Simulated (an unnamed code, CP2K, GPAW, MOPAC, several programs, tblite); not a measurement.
TlSnF3 (cubic perovskite) from semi-empirical methods to plane-wave DFT

TlSnF3 built on the cubic perovskite prototype, relaxed with r2SCAN in the unnamed code, was computed with several methods. The symmetry is Pm-3m (No. 221, cubic); conventional cell a = 4.651 Å, 20.13 Å³ an atom. Tl is surrounded by 12 F at 3.29 Å; Sn is surrounded by 6 F at 2.33 Å; F is surrounded by 2 Sn at 2.33 Å and 4 Tl at 3.29 Å. No spin polarisation. The prototype was imposed, so other structures may be more stable.

```xyz
5
Lattice="4.6513 0.0000 0.0000 0.0000 4.6513 0.0000 0.0000 0.0000 4.6513" Properties=species:S:1:pos:R:3 pbc="T T T"
Tl    0.0000    0.0000    0.0000
Sn    2.3256    2.3256    2.3256
F     2.3256    2.3256    0.0000
F     2.3256    0.0000    2.3256
F     0.0000    2.3256    2.3256
```

Gaps and times are for a single point on this cell; volume and bulk modulus come from each method's own relaxation or energy curve at fixed shape. Times are rough, from shared hosts (Arm Neoverse V1), and each method has its own mesh and cell size. A dagger marks a closed or tiny gap in a crystal that DFT finds insulating: a failure of the method or a wrong SCF state. PM6 (MOPAC), PM7 (MOPAC), GFN1-xTB (tblite), GFN2-xTB (tblite) treat a cluster of cells at its zone centre, which samples few k points: where these miss a band edge, the gap comes out too large for that reason alone. Gaps from k meshes are read at a limited set of points (mesh, symmetry points, PBE's band edges), so each method's own least gap may be somewhat smaller. xTB and the PM methods were fitted mostly to molecules, and can miss a solid's gap by electronvolts. Minimal bases can be far off for gaps. GLLB-SC's gap includes the derivative discontinuity. d marks a direct gap, i an indirect one (no mark: not told apart), a dash a value that wasn't computed or didn't pass its checks.

```tsv
method	kind	gap (eV)	own volume (Å³/atom)	bulk modulus (GPa)	atoms computed	processor time
light PBE (260 eV, its own mesh)	light plane-wave	0.44 i	–	–	5	1.2 s
GFN1-xTB (tblite)	tight binding	1.52	–	–	40	–
PM7 (MOPAC)	semi-empirical	4.80	–	–	40	–
GFN2-xTB (tblite)	tight binding	4.05	–	–	40	–
PBE	semilocal	0.45 i	21.21	42	5	4.1 s
PM6 (MOPAC)	semi-empirical	2.92	–	–	40	–
r2SCAN	semilocal	0.53 i	20.13	48	5	11 s
PBE/SZV (CP2K)	small basis	overlap 0.17†	–	–	5	–
GLLB-SC (GPAW)	model potential	1.58	–	–	5	–
PBE/DZVP (CP2K)	small basis	0.49 i	–	–	5	–
```

Against r2SCAN (0.53 eV) and with closed or daggered gaps left aside, the nearest gap at the points sampled is that of PBE/DZVP (CP2K) (-0.04 eV) and the farthest that of PM7 (MOPAC) (+4.27 eV). r2SCAN is only a yardstick of convenience: semilocal gaps usually lie below measured ones, which GLLB-SC and hybrids aim to mend.

Spin-orbit coupling is left out, which matters wherever the heavy atoms make up the band edges.
